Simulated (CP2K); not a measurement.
**AM1 run of SnPH4SF (SMILES [F][SnH2][PH]S)**

Aim: the energy difference between two shapes of SnPH4SF at AM1, from 2 runs. 

The results are computed with CP2K 2026.2.

4 further runs of the same task are left out: 3 that didn't finish, 1 set aside as unsound or not needed.

### 1 The structure to begin with

The species is SnPH4SF (8 atoms), meant as a singlet with charge 0. SMILES: `[F][SnH2][PH]S`. Geometry: a GFN2-xTB relaxation, a rough one for these elements and not checked as a minimum. This is one conformer, not always the lowest.

Bond lengths: F1–Sn2 1.980 Å, Sn2–P3 2.554 Å, P3–S4 2.072 Å, Sn2–H5 1.744 Å, Sn2–H6 1.742 Å, P3–H7 1.393 Å, S4–H8 1.329 Å. Angles: F1–Sn2–P3 95.1°, Sn2–P3–S4 101.3°, F1–Sn2–H5 97.3°, F1–Sn2–H6 100.3°, P3–Sn2–H5 125.2°, P3–Sn2–H6 122.2°, Sn2–P3–H7 94.8°, S4–P3–H7 93.4°, P3–S4–H8 94.7°, H5–Sn2–H6 107.5°.

### 2 The energy at AM1

molecule.inp

```
&FORCE_EVAL
    METHOD Quickstep
    &DFT
        # Quickstep
        &QS
            METHOD AM1
            EPS_DEFAULT 1.0E-10
            &SE
                &COULOMB
                    CUTOFF [angstrom] 50
                    RC_RANGE [angstrom] 0
                &END COULOMB
                &EXCHANGE
                    CUTOFF [angstrom] 50
                    RC_RANGE [angstrom] 0
                &END EXCHANGE
            &END SE
        &END QS
        &POISSON
            PERIODIC NONE
            POISSON_SOLVER ANALYTIC
        &END POISSON
        # SCF settings
        &SCF
            SCF_GUESS ATOMIC
            EPS_SCF 1.0E-07
            MAX_SCF 40
            &OT
                MINIMIZER CG
                PRECONDITIONER FULL_ALL
            &END OT
            &OUTER_SCF
                EPS_SCF 1.0E-07
                MAX_SCF 5
            &END OUTER_SCF
        &END SCF
        # extra output
        &PRINT
            &MOMENTS
                PERIODIC F
                REFERENCE COM
                MAX_MOMENT 1
            &END MOMENTS
            &MO_CUBES
                NLUMO 5
                NHOMO -1
                WRITE_CUBE F
            &END MO_CUBES
            &HIRSHFELD OFF
            &END HIRSHFELD
        &END PRINT
    &END DFT
    # atoms, cell and kinds
    &SUBSYS
        &CELL
            ABC 14.3 15.4 12.5
            PERIODIC NONE
        &END CELL
        &COORD
            UNIT bohr
            F     -3.8937618     0.8066863     1.0294283
            Sn    -0.6359117     2.2942598    -0.0520809
            P      2.0612188    -1.3895345     1.5153336
            S      1.2331219    -4.1379144    -1.1483866
            H     -1.4538986     2.8498393    -3.1967741
            H     -0.7560416     5.1800606     1.5274845
            H      4.2434934    -0.6130838     0.2658845
            H     -0.7982203    -4.9903132     0.0591106
        &END COORD
        &TOPOLOGY
            &CENTER_COORDINATES
            &END CENTER_COORDINATES
        &END TOPOLOGY
    &END SUBSYS
&END FORCE_EVAL
&GLOBAL
    PROJECT molecule
    RUN_TYPE ENERGY
    PRINT_LEVEL MEDIUM
&END GLOBAL
```

The run is started by

```console
$ OMP_NUM_THREADS=1 cp2k.psmp molecule.inp > molecule.out
```

What it wrote:

```text
CP2K| version string:                                       CP2K version 2026.2
[...]
 GLOBAL| Method name                                                        CP2K
[...]
 GLOBAL| Run type                                                         ENERGY
[...]
                             - Atoms:                                          8
[...]
                             - Spherical basis functions:                     20
[...]
 Number of electrons:                                                         26
[...]
     1 OT CG       0.15E+00    0.0     0.44573632       -30.6327532588 -3.06E+01
[...]
     7 OT CG       0.40E+00    0.0     0.00000003       -34.6695034782 -5.33E-13
  *** SCF run converged in     7 steps ***
  Core-core repulsion energy [eV]:                           1292.23332856515822
  Core Hamiltonian energy [eV]:                             -1538.88991725076676
  Two-electron integral energy [eV]:                        -1393.49715715031721
  Electronic energy [eV]:                                   -2235.63849582592547
  Total energy [eV]:                                         -943.40516726076726
  Atomic reference energy [eV]:                               943.87793635359196
  Heat of formation [kcal/mol]:                                10.90231514231626
[...]
 SE_DIPOLE| Moment [Debye]         -2.42919449      -2.28477456       1.88922183
 SE_DIPOLE| Derivative [a.u.]       0.00000000       0.00000000       0.00000000
 *** WARNING in qs_scf_post_se.F:140 :: Printing of MO cube files not ***
 *** implemented for Semi-Empirical method.                           ***
 ENERGY| Total FORCE_EVAL ( QS ) energy [hartree]            -34.669503478172565
[...]
```

Wall time 0.85 s (1 thread of Arm Neoverse V1, shared host).

### 3 The distorted shape at the same level

qs.inp

```
&GLOBAL
  PROJECT qs
  RUN_TYPE ENERGY
  PRINT_LEVEL MEDIUM
&END GLOBAL
&FORCE_EVAL
  METHOD Quickstep
  &DFT
    &QS
      METHOD AM1
      EPS_DEFAULT 1.0E-10
      &SE
        &COULOMB
          CUTOFF [angstrom] 50
          RC_RANGE [angstrom] 0
        &END COULOMB
        &EXCHANGE
          CUTOFF [angstrom] 50
          RC_RANGE [angstrom] 0
        &END EXCHANGE
      &END SE
    &END QS
    &POISSON
      PERIODIC NONE
      POISSON_SOLVER ANALYTIC
    &END POISSON
    &SCF
      SCF_GUESS ATOMIC
      EPS_SCF 1.0E-07
      MAX_SCF 40
      &OT
        MINIMIZER CG
        PRECONDITIONER FULL_ALL
      &END OT
      &OUTER_SCF
        EPS_SCF 1.0E-07
        MAX_SCF 5
      &END OUTER_SCF
    &END SCF
    &PRINT
      &MOMENTS
        PERIODIC F
        REFERENCE COM
        MAX_MOMENT 1
      &END MOMENTS
      &MO_CUBES
        NLUMO 5
        NHOMO -1
        WRITE_CUBE F
      &END MO_CUBES
      &HIRSHFELD OFF
      &END HIRSHFELD
    &END PRINT
  &END DFT
  &SUBSYS
    &CELL
      ABC 14.2 15.3 12.6
      PERIODIC NONE
    &END CELL
    &COORD
      UNIT bohr
      F     -3.7039955     0.8141110     0.8085590
      Sn    -0.5497421     2.2821693    -0.2545745
      P      2.1158848    -1.2245312     1.4907275
      S      1.2513729    -4.1672335    -1.1069808
      H     -1.2297242     2.7269504    -3.1551000
      H     -0.6559183     5.0866930     1.7695698
      H      4.2716843    -0.7464267     0.2958177
      H     -0.6827524    -4.9783625     0.1020962
    &END COORD
    &TOPOLOGY
      &CENTER_COORDINATES
      &END CENTER_COORDINATES
    &END TOPOLOGY
  &END SUBSYS
&END FORCE_EVAL
```

The run is started by

```console
$ OMP_NUM_THREADS=1 cp2k.psmp -i qs.inp -o qs.out
```

What it wrote:

```text
CP2K| version string:                                       CP2K version 2026.2
[...]
 GLOBAL| Method name                                                        CP2K
[...]
 GLOBAL| Run type                                                         ENERGY
[...]
                             - Atoms:                                          8
[...]
                             - Spherical basis functions:                     20
[...]
 Number of electrons:                                                         26
[...]
     1 OT CG       0.15E+00    0.0     0.44654569       -30.5772841575 -3.06E+01
[...]
     7 OT CG       0.53E+00    0.0     0.00000005       -34.6653141899 -8.38E-13
  *** SCF run converged in     7 steps ***
  Core-core repulsion energy [eV]:                           1309.61701831225901
  Core Hamiltonian energy [eV]:                             -1539.89807645237147
  Two-electron integral energy [eV]:                        -1426.02022558060821
  Electronic energy [eV]:                                   -2252.90818924267569
  Total energy [eV]:                                         -943.29117093041634
  Atomic reference energy [eV]:                               943.87793635359196
  Heat of formation [kcal/mol]:                                13.53113317931551
[...]
 SE_DIPOLE| Moment [Debye]         -2.11948430      -2.81293082       2.19558402
 SE_DIPOLE| Derivative [a.u.]       0.00000000       0.00000000       0.00000000
 *** WARNING in qs_scf_post_se.F:140 :: Printing of MO cube files not ***
 *** implemented for Semi-Empirical method.                           ***
 ENERGY| Total FORCE_EVAL ( QS ) energy [hartree]            -34.665314189933795
[...]
```

Run time: 0.77 s. Hardware: 1 thread of Arm Neoverse V1, shared host.

### 4 What came out

At AM1:

| quantity | value |
| --- | --- |
| first shape: total energy | -34.66950 Eh |
| first shape: dipole moment | 3.83 D |
| first shape: heat of formation | 10.9 kcal/mol |
| distorted shape: total energy | -34.66531 Eh |
| distorted shape: dipole moment | 4.15 D |
| distorted shape: heat of formation | 13.5 kcal/mol |
| energy change with the atoms displaced | 0.114 eV |

**Reading.** With the atoms displaced the energy rises by 0.11 eV (2.6 kcal/mol). The first shape isn't relaxed at this level, so the change isn't measured from a minimum.
